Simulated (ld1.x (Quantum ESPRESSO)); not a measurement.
# Pseudopotential generation for Se: ultrasoft, PBE

Task: generate the file, and judge it by its errors in other configurations, its logarithmic derivatives, its ghosts and its cutoff.

The numbers are computed with ld1.x (Quantum ESPRESSO) 7.5 (PBE, scalar-relativistic, spin-unpolarised reference atom).

### Step 1. Starting point

The settings as typed:

- element: selenium (Se, Z = 34)
- type: ultrasoft
- frozen core: [Ar]
- valence charge: 16
- reference configuration: 3d10 4s1.75 4p4.25
- partial waves: 4s (bound): rcut 1.25, rcutus 1.50 bohr; 4s channel at 1.85 Ry: rcut 1.25, rcutus 1.50 bohr; 4p (bound): rcut 1.70, rcutus 2.05 bohr; 4p channel at 3.9 Ry: rcut 1.70, rcutus 2.05 bohr; 3d (bound): rcut 1.02, rcutus 1.08 bohr; 3d channel at -2.45 Ry: rcut 1.02, rcutus 1.08 bohr; 4f channel at 0.05 Ry: rcut 1.50, rcutus 1.95 bohr; 4f channel at 2.3 Ry: rcut 1.50, rcutus 1.95 bohr
- local potential: all-electron potential smoothed inside 1.55 bohr (lloc = -1)
- core correction: a·sin(br)/r model core inside 0.80 bohr
- augmentation charge: PSQ, inside the norm-conserving radii

The nodes and maxima of the atom's own shells, from an earlier all-electron run, set the scale for the radii.

All-electron outer shells of the reference configuration (PBE, scalar-relativistic, ld1.x):

```csv
shell,level (eV),outermost node (bohr),outermost maximum (bohr)
3s,-213.93,0.24,0.50
3p,-153.39,0.21,0.50
3d,-53.53,–,0.45
4s,-17.50,0.70,1.51
4p,-6.67,0.74,1.80
```

### Step 2. Generation

Input file Se.in:

```
 &input
   title='Se', zed=34., rel=1, dft='PBE', iswitch=3,
   config='[Ar] 3d10 4s1.75 4p4.25 4f-2',
   nld=4, rlderiv=2.25, eminld=-6.0, emaxld=5.0, deld=0.02
 /
 &inputp
   pseudotype=3, tm=.true., lloc=-1, rcloc=1.55,
   nlcc=.true., rcore=0.80,
   which_augfun='PSQ', rmatch_augfun_nc=.true.,
   file_pseudopw='Se.UPF', file_wfcaegen='ae.wfc', file_wfcncgen='nc.wfc', file_beta='beta', file_chi='chi', file_wfcusgen='us.wfc'
 /
8
4S  1  0   1.75   0.00  1.25  1.50  0.0
4S  1  0   0.00   1.85  1.25  1.50  0.0
4P  2  1   4.25   0.00  1.70  2.05  0.0
4P  2  1   0.00   3.90  1.70  2.05  0.0
3D  3  2  10.00   0.00  1.02  1.08  0.0
3D  3  2   0.00  -2.45  1.02  1.08  0.0
4F  4  3  -2.00   0.05  1.50  1.95  0.0
4F  4  3  -2.00   2.30  1.50  1.95  0.0
 &test
   configts(1)='3d10 4s1.75 4p4.25'
 /
```

On the command line:

```
ld1.x < Se.in > Se.out
```

The output, Se.out (without the banner and most projector matrices):

```text
     Program LD1 v.7.5
     --------------------------- All-electron run ----------------------------

     Se
     scalar relativistic calculation

     atomic number is 34.00
     dft =PBE   lsd =0 sic =0 latt =0  beta=0.20 tr2=1.0E-14
     Exchange-correlation= PBE
                           (   1   4   3   4   0   0   0)
     mesh =1211 r(mesh) =  99.34906 a.u. xmin = -7.00 dx = 0.01250
     1 Ry =  13.60569312 eV, c = 137.03599908

     n l     nl                  e(Ry)          e(Ha)          e(eV)
     1 0     1S 1( 2.00)      -919.1419      -459.5710    -12505.5629
     2 0     2S 1( 2.00)      -118.1571       -59.0786     -1607.6096
     2 1     2P 1( 6.00)      -103.9288       -51.9644     -1414.0231
     3 0     3S 1( 2.00)       -15.7235        -7.8618      -213.9295
     3 1     3P 1( 6.00)       -11.2743        -5.6371      -153.3944
     3 2     3D 1(10.00)        -3.9344        -1.9672       -53.5304
     4 0     4S 1( 1.75)        -1.2862        -0.6431       -17.4993
     4 1     4P 1( 4.25)        -0.4902        -0.2451        -6.6693

     final scf error:  4.9E-15 reached in  35 iterations

     Etot =   -4859.732426 Ry,   -2429.866213 Ha,  -66120.028050 eV

     Ekin =    4959.000136 Ry,    2479.500068 Ha,   67470.634045 eV
     Encl =  -11714.832751 Ry,   -5857.416375 Ha, -159388.419395 eV
     Eh   =    2071.677583 Ry,    1035.838792 Ha,   28186.609446 eV
     Exc  =    -175.577394 Ry,     -87.788697 Ha,   -2388.852146 eV

     normalization and overlap integrals

     s(1S/1S) =  1.000000  <r> =   0.0441  <r2> =    0.0026  r(max) =   0.0287
     s(2S/2S) =  1.000000  <r> =   0.1959  <r2> =    0.0453  r(max) =   0.1651
     s(2P/2P) =  1.000000  <r> =   0.1711  <r2> =    0.0359  r(max) =   0.1318
     s(3S/3S) =  1.000000  <r> =   0.5740  <r2> =    0.3794  r(max) =   0.5021
     s(3P/3P) =  1.000000  <r> =   0.5895  <r2> =    0.4078  r(max) =   0.5021
     s(3D/3D) =  1.000000  <r> =   0.6303  <r2> =    0.4972  r(max) =   0.4544
     s(4S/4S) =  1.000000  <r> =   1.7910  <r2> =    3.6884  r(max) =   1.5085
     s(4P/4P) =  1.000000  <r> =   2.2894  <r2> =    6.2006  r(max) =   1.7970

     ------------------------ End of All-electron run ------------------------

     --------------------- Generating US pseudopotential ---------------------

      Generating local potential from pseudized AE potential:
      Matching radius rcloc =   1.5500

      Local pseudo, rcloc= 1.566 Estimated cut-off energy=     9.99 Ry

      Computing core charge for nlcc:

       r > 0.81 : true rho core
       r < 0.81 : rho core = a sin(br)/r    a=  16.66  b=   3.25

      Integrated core pseudo-charge :   5.64
      Wfc-us  4S rcutus= 1.490  Estimated cut-off energy=    19.91 Ry
      Wfc-us  4S rcutus= 1.490  Estimated cut-off energy=    25.31 Ry
      Wfc-us  4P rcutus= 2.062  Estimated cut-off energy=    18.02 Ry
      Wfc-us  4P rcutus= 2.062  Estimated cut-off energy=    34.98 Ry
      Wfc-us  3D rcutus= 1.076  Estimated cut-off energy=   102.64 Ry
      Wfc-us  3D rcutus= 1.076  Estimated cut-off energy=   135.50 Ry
      Wfc-us  4F rcutus= 1.961  Estimated cut-off energy=    36.20 Ry
      Wfc-us  4F rcutus= 1.961  Estimated cut-off energy=    38.22 Ry

     Q pseudized with Bessel functions
     Expected ecutrho=     490.9310 due to l1=  2   l2=  3

     ------------------- End of pseudopotential generation -------------------

     [... the all-electron block is printed once more ...]


     Computing logarithmic derivative in   2.23649
     Computing logarithmic derivative in   2.23649
     Computing the partial wave expansion
     R is outside the sphere for l=    0 j= 0.00
     R is outside the sphere for l=    0 j= 0.00
     R is outside the sphere for l=    1 j= 0.00
     R is outside the sphere for l=    1 j= 0.00
     R is outside the sphere for l=    2 j= 0.00
     R is outside the sphere for l=    2 j= 0.00
     R is outside the sphere for l=    3 j= 0.00
     R is outside the sphere for l=    3 j= 0.00

     ---------------------- Testing the pseudopotential ----------------------

     Se
     scalar relativistic calculation

     atomic number is 34.00   valence charge is 16.00
     dft =PBE   lsd =0 sic =0 latt =0  beta=0.20 tr2=1.0E-14
     mesh =1211 r(mesh) =  99.34906 xmin = -7.00 dx = 0.01250

     n l     nl             e AE (Ry)        e PS (Ry)    De AE-PS (Ry)
     3 2     3D   1(10.00)       -3.93441       -3.93441        0.00000
     1 0     4S   1( 1.75)       -1.28617       -1.28618        0.00001
     2 1     4P   1( 4.25)       -0.49019       -0.49019        0.00000

     eps = 8.8E-15  iter =  3

     Etot =   -4859.732426 Ry,   -2429.866213 Ha,  -66120.028050 eV
     Etotps =  -279.808497 Ry,    -139.904249 Ha,   -3806.988544 eV

     Ekin =      84.785293 Ry,      42.392647 Ha,    1153.562679 eV
     Encl =    -536.658116 Ry,    -268.329058 Ha,   -7301.605643 eV
     Ehrt =     231.029811 Ry,     115.514906 Ha,    3143.320713 eV
     Ecxc =     -47.008536 Ry,     -23.504268 Ha,    -639.583721 eV
     (Ecc =     -10.937205 Ry,      -5.468602 Ha,    -148.808250 eV)
     Epseu=     -11.956949 Ry,      -5.978474 Ha,    -162.682574 eV

     ---------------------- End of pseudopotential test ----------------------
```

It took 2 s on 1 thread of Neoverse-V1, shared host. (Generation and the later configuration tests together.)

Partial waves on a coarse radial grid (AE all-electron, PS pseudo):

| r (bohr) | 3d AE | 3d PS |
| --- | --- | --- |
| 0.103 | 0.2293 | 0.0106 |
| 0.205 | 0.7281 | 0.0769 |
| 0.308 | 1.0921 | 0.2258 |
| 0.410 | 1.2397 | 0.4351 |
| 0.513 | 1.2327 | 0.6533 |
| 0.615 | 1.1415 | 0.8131 |
| 0.718 | 1.0132 | 0.8765 |
| 0.820 | 0.8778 | 0.8419 |
| 0.923 | 0.7468 | 0.7436 |
| 1.025 | 0.6292 | 0.6293 |
| 1.128 | 0.5251 | 0.5251 |
| 1.230 | 0.4366 | 0.4366 |
| 1.332 | 0.3617 | 0.3617 |
| 1.435 | 0.2982 | 0.2982 |
| 1.538 | 0.2453 | 0.2453 |
| 1.640 | 0.2018 | 0.2018 |
| 1.743 | 0.1654 | 0.1654 |
| 1.845 | 0.1357 | 0.1357 |
| 1.948 | 0.1110 | 0.1110 |
| 2.050 | 0.0908 | 0.0908 |
| 2.153 | 0.0741 | 0.0741 |
| 2.255 | 0.0606 | 0.0606 |
| 2.358 | 0.0494 | 0.0494 |
| 2.460 | 0.0403 | 0.0403 |
| 2.562 | 0.0329 | 0.0329 |
| 2.665 | 0.0268 | 0.0268 |

### Step 3. Transferability test

Input file Se.test.in:

```
 &input
   title='Se', zed=34., rel=1, dft='PBE', iswitch=2,
   config='[Ar] 3d10 4s1.75 4p4.25 4f-2'
 /
 &test
   file_pseudo='Se.UPF', nconf=8,
   configts(1)='3d10 4s1.75 4p4.25',
   configts(2)='3d10 4s2 4p4',
   configts(3)='3d10 4s2 4p3',
   configts(4)='3d10 4s2 4p2',
   configts(5)='3d10 4s1 4p5',
   configts(6)='3d10 4s1 4p4',
   configts(7)='3d10 4s2 4p3.5',
   configts(8)='3d9 4s2 4p5'
 /
```

On the command line:

```
ld1.x < Se.test.in > Se.test.out
```

Se.test.out, the pseudopotential blocks, each with the warnings that came before it:

```text
     ---------------------- Testing the pseudopotential ----------------------

     Se
     scalar relativistic calculation

     atomic number is 34.00   valence charge is 16.00
     dft =PBE   lsd =0 sic =0 latt =0  beta=0.20 tr2=1.0E-14
     mesh =1211 r(mesh) =  99.34906 xmin = -7.00 dx = 0.01250

     n l     nl             e AE (Ry)        e PS (Ry)    De AE-PS (Ry)
     3 2     3D   1(10.00)       -3.93441       -3.93441        0.00000
     1 0     4S   1( 1.75)       -1.28617       -1.28618        0.00001
     2 1     4P   1( 4.25)       -0.49019       -0.49019        0.00000

     eps = 8.8E-15  iter =  3

     Etot =   -4859.732426 Ry,   -2429.866213 Ha,  -66120.028050 eV
     Etotps =  -279.808497 Ry,    -139.904249 Ha,   -3806.988544 eV

     Ekin =      84.785293 Ry,      42.392647 Ha,    1153.562679 eV
     Encl =    -536.658116 Ry,    -268.329058 Ha,   -7301.605643 eV
     Ehrt =     231.029811 Ry,     115.514906 Ha,    3143.320713 eV
     Ecxc =     -47.008536 Ry,     -23.504268 Ha,    -639.583721 eV
     (Ecc =     -10.937205 Ry,      -5.468602 Ha,    -148.808250 eV)
     Epseu=     -11.956949 Ry,      -5.978474 Ha,    -162.682574 eV

     ---------------------- End of pseudopotential test ----------------------

     ---------------------- Testing the pseudopotential ----------------------

     Se
     [...]
     n l     nl             e AE (Ry)        e PS (Ry)    De AE-PS (Ry)
     3 2     3D   1(10.00)       -3.90463       -3.89975       -0.00488
     1 0     4S   1( 2.00)       -1.27058       -1.27045       -0.00013
     2 1     4P   1( 4.00)       -0.47858       -0.47866        0.00008

     eps = 1.3E-15  iter = 11

     Etot =   -4859.930912 Ry,   -2429.965456 Ha,  -66122.728588 eV
     Etotps =  -280.006973 Ry,    -140.003487 Ha,   -3809.688948 eV
     dEtot_ae =      -0.198486 Ry
     dEtot_ps =      -0.198476 Ry,   Delta E=      -0.000010 Ry

     [...]
     ---------------------- End of pseudopotential test ----------------------

     Warning: n=3, l=2 expected 0 nodes, found 1
     ---------------------- Testing the pseudopotential ----------------------

     Se
     [...]
     n l     nl             e AE (Ry)        e PS (Ry)    De AE-PS (Ry)
     3 2     3D   1(10.00)       -4.67522       -4.66223       -0.01299  !
     1 0     4S   1( 2.00)       -1.97407       -1.97358       -0.00049
     2 1     4P   1( 3.00)       -1.13236       -1.13250        0.00014

     eps = 2.0E-15  iter =  9

     Etot =   -4859.133820 Ry,   -2429.566910 Ha,  -66111.883602 eV
     Etotps =  -279.209652 Ry,    -139.604826 Ha,   -3798.840839 eV
     dEtot_ae =       0.598606 Ry
     dEtot_ps =       0.598845 Ry,   Delta E=      -0.000239 Ry

     [...]
     ---------------------- End of pseudopotential test ----------------------

     ---------------------- Testing the pseudopotential ----------------------

     Se
     [...]
     n l     nl             e AE (Ry)        e PS (Ry)    De AE-PS (Ry)
     3 2     3D   1(10.00)       -5.57233       -5.54789       -0.02444  !
     1 0     4S   1( 2.00)       -2.76610       -2.76517       -0.00092
     2 1     4P   1( 2.00)       -1.87154       -1.87185        0.00030

     eps = 2.5E-15  iter =  9

     Etot =   -4857.638255 Ry,   -2428.819128 Ha,  -66091.535400 eV
     Etotps =  -277.713645 Ry,    -138.856823 Ha,   -3778.486630 eV
     dEtot_ae =       2.094171 Ry
     dEtot_ps =       2.094852 Ry,   Delta E=      -0.000681 Ry

     [...]
     ---------------------- End of pseudopotential test ----------------------

     ---------------------- Testing the pseudopotential ----------------------

     Se
     [...]
     n l     nl             e AE (Ry)        e PS (Ry)    De AE-PS (Ry)
     3 2     3D   1(10.00)       -4.02159       -4.03659        0.01499  !
     1 0     4S   1( 1.00)       -1.33128       -1.33176        0.00048
     2 1     4P   1( 5.00)       -0.52385       -0.52365       -0.00021

     eps = 2.9E-15  iter =  9

     Etot =   -4859.131139 Ry,   -2429.565570 Ha,  -66111.847122 eV
     Etotps =  -279.206915 Ry,    -139.603458 Ha,   -3798.803608 eV
     dEtot_ae =       0.601287 Ry
     dEtot_ps =       0.601582 Ry,   Delta E=      -0.000295 Ry

     [...]
     ---------------------- End of pseudopotential test ----------------------

     ---------------------- Testing the pseudopotential ----------------------

     Se
     [...]
     n l     nl             e AE (Ry)        e PS (Ry)    De AE-PS (Ry)
     3 2     3D   1(10.00)       -4.79328       -4.80127        0.00799  !
     1 0     4S   1( 1.00)       -2.03685       -2.03690        0.00005
     2 1     4P   1( 4.00)       -1.18268       -1.18237       -0.00031

     eps = 7.4E-15  iter = 15

     Etot =   -4858.285861 Ry,   -2429.142930 Ha,  -66100.346523 eV
     Etotps =  -278.361779 Ry,    -139.180889 Ha,   -3787.304936 eV
     dEtot_ae =       1.446566 Ry
     dEtot_ps =       1.446718 Ry,   Delta E=      -0.000153 Ry

     [...]
     ---------------------- End of pseudopotential test ----------------------

     ---------------------- Testing the pseudopotential ----------------------

     Se
     [...]
     n l     nl             e AE (Ry)        e PS (Ry)    De AE-PS (Ry)
     3 2     3D   1(10.00)       -4.27213       -4.26367       -0.00846  !
     1 0     4S   1( 2.00)       -1.60936       -1.60907       -0.00029
     2 1     4P   1( 3.50)       -0.79310       -0.79321        0.00011

     eps = 6.9E-16  iter =  9

     Etot =   -4859.614169 Ry,   -2429.807084 Ha,  -66118.419074 eV
     Etotps =  -279.690134 Ry,    -139.845067 Ha,   -3805.378129 eV
     dEtot_ae =       0.118258 Ry
     dEtot_ps =       0.118363 Ry,   Delta E=      -0.000106 Ry

     [...]
     ---------------------- End of pseudopotential test ----------------------

     ---------------------- Testing the pseudopotential ----------------------

     Se
     [...]
     n l     nl             e AE (Ry)        e PS (Ry)    De AE-PS (Ry)
     3 2     3D   1( 9.00)       -4.75108       -4.90466        0.15358  !
     1 0     4S   1( 2.00)       -1.43513       -1.45228        0.01715  !
     2 1     4P   1( 5.00)       -0.57288       -0.56755       -0.00534  !

     eps = 8.0E-15  iter = 10

     Etot =   -4856.133039 Ry,   -2428.066519 Ha,  -66071.055886 eV
     Etotps =  -276.133933 Ry,    -138.066967 Ha,   -3756.993560 eV
     dEtot_ae =       3.599388 Ry
     dEtot_ps =       3.674564 Ry,   Delta E=      -0.075176 Ry

     [...]
     ---------------------- End of pseudopotential test ----------------------
```

Energies count from the reference configuration 3d10 4s1.75 4p4.25; the error is all-electron less pseudo. A star marks tests that logged a warning.

```tsv
valence configuration	charge	ΔE all-electron (eV)	error AE − PS (meV)
3d10 4s2 4p4	0	-2.701	-0.1
3d10 4s2 4p3 *	+1	8.144	-3.3
3d10 4s2 4p2	+2	28.493	-9.3
3d10 4s1 4p5	0	8.181	-4.0
3d10 4s1 4p4	+1	19.682	-2.1
3d10 4s2 4p3.5	+0.5	1.609	-1.4
3d9 4s2 4p5	0	48.972	-1023
```

### Step 4. Logarithmic derivatives

Taken from the files of the generation run. The phase is arctan(r·u′/u) with u = r·R, unwrapped, with energies in Ry. A pole is an energy at which the radial function vanishes at the test radius. The pseudo phase is shifted by a multiple of π to meet the all-electron one at the reference energy. Levels narrower than the energy grid can be missing from the poles. The last column is the largest difference on the grid between −1 and +1 Ry.

| channel | radius (bohr) | reference (Ry) | poles AE | poles PS | window around the reference with phases within 0.05 rad (Ry) | largest difference near zero (rad) |
| --- | --- | --- | --- | --- | --- | --- |
| s | 2.24 | -1.29 | -0.02 | -0.02 | the whole range | 0.000 |
| p | 2.24 | -0.49 | 1.41 | 1.41 | the whole range | 0.000 |
| d | 2.24 | -3.93 | -3.92, 3.88 | -3.92, 3.90 | the whole range | 0.002 |
| f | 2.24 | 0.05 | none | none | the whole range | 0.000 |

Phases (rad) along the scan:

| E (Ry) | d AE | d PS | f AE | f PS |
| --- | --- | --- | --- | --- |
| -6.00 | 1.387 | 1.387 | 1.407 | 1.407 |
| -5.48 | 1.378 | 1.378 | 1.401 | 1.401 |
| -4.96 | 1.366 | 1.366 | 1.395 | 1.395 |
| -4.44 | 1.348 | 1.348 | 1.387 | 1.387 |
| -3.92 | -1.555 | -1.555 | 1.379 | 1.379 |
| -3.40 | -1.795 | -1.795 | 1.369 | 1.369 |
| -2.88 | -1.820 | -1.820 | 1.358 | 1.358 |
| -2.36 | -1.846 | -1.846 | 1.345 | 1.345 |
| -1.84 | -1.879 | -1.879 | 1.329 | 1.329 |
| -1.32 | -1.923 | -1.923 | 1.310 | 1.310 |
| -0.80 | -1.989 | -1.989 | 1.286 | 1.286 |
| -0.28 | -2.097 | -2.097 | 1.254 | 1.254 |
| 0.24 | -2.307 | -2.307 | 1.211 | 1.211 |
| 0.76 | -2.800 | -2.798 | 1.147 | 1.147 |
| 1.28 | -3.679 | -3.675 | 1.046 | 1.046 |
| 1.80 | -4.227 | -4.225 | 0.859 | 0.859 |
| 2.32 | -4.461 | -4.459 | 0.454 | 0.454 |
| 2.84 | -4.581 | -4.580 | -0.327 | -0.327 |
| 3.36 | -4.657 | -4.655 | -0.957 | -0.957 |
| 3.88 | -4.713 | -4.710 | -1.244 | -1.244 |
| 4.40 | -4.758 | -4.755 | -1.389 | -1.388 |
| 4.92 | -4.801 | -4.797 | -1.477 | -1.476 |

### Step 5. Cutoff and ghost test in a Bessel basis

This step uses the generator's waves and projectors in a separate script. Basis: spherical Bessel functions vanishing at 20 bohr, q² up to the cutoff; potential fixed at the reference.

All-electron valence levels (Ry): 4s -1.2862, 4p -0.4902, 3d -3.9344. The lowest levels of each channel (Ry) by cutoff; the last column sums, over occupied levels, occupation times the distance from the level at 400 Ry. A positive value at high cutoff is not a bound level.

| cutoff (Ry) | s #1 | p #1 | d #1 | f #1 | Σ f·Δε (mRy) |
| --- | --- | --- | --- | --- | --- |
| 8 | -1.2481 | -0.4748 | 0.0631 | 0.1160 | 40107.7 |
| 18 | -1.2853 | -0.4901 | -0.4316 | 0.1160 | 35030.4 |
| 30 | -1.2858 | -0.4902 | -1.9711 | 0.1160 | 19634.1 |
| 50 | -1.2861 | -0.4902 | -3.6054 | 0.1160 | 3290.6 |
| 80 | -1.2862 | -0.4902 | -3.9208 | 0.1160 | 136.3 |
| 120 | -1.2862 | -0.4902 | -3.9329 | 0.1160 | 15.2 |
| 140 | -1.2862 | -0.4902 | -3.9339 | 0.1160 | 5.3 |
| 180 | -1.2862 | -0.4902 | -3.9343 | 0.1160 | 1.7 |
| 230 | -1.2862 | -0.4902 | -3.9344 | 0.1160 | 0.5 |
| 300 | -1.2862 | -0.4902 | -3.9344 | 0.1160 | 0.2 |
| 400 | -1.2862 | -0.4902 | -3.9344 | 0.1160 | 0.0 |

The sum stays within 10 mRy from 140 Ry and within 1 mRy from 230 Ry. The sum leaves out empty levels, which can need more. Ghost test: no level below the all-electron spectrum of its channel (s, p, d, f tested).

### Step 6. Summary of results

| quantity | value |
| --- | --- |
| cutoffs for 10 and 1 mRy, occupied levels | 140 Ry and 230 Ry |
| bound ghosts | none found |
| largest test error (AE − PS) | -1023 meV, for 3d9 4s2 4p5 |
| largest phase difference near zero energy, channels read | 0.002 rad |
| lowest eigenvalue of the overlap (Bessel basis) | 0.439 (s) |
| density cutoff estimated by the generator | 491 Ry |

In words: By total energies transferability is poor: the largest error is 1023 meV on 49.0 eV, for 3d9 4s2 4p5. That test lies far up in energy; among those under 40 eV, nearer to bonding, the largest error is 9.3 meV. The potential is very hard: the looser tolerance needs 140 Ry. The slowest occupied level is 3d: taken alone it needs 140 Ry to come within 1 mRy, against 18 Ry for 4s. The Bessel-basis test finds no level below the valence levels. Near zero energy the phases of the channels with partial waves agree within 0.002 rad.
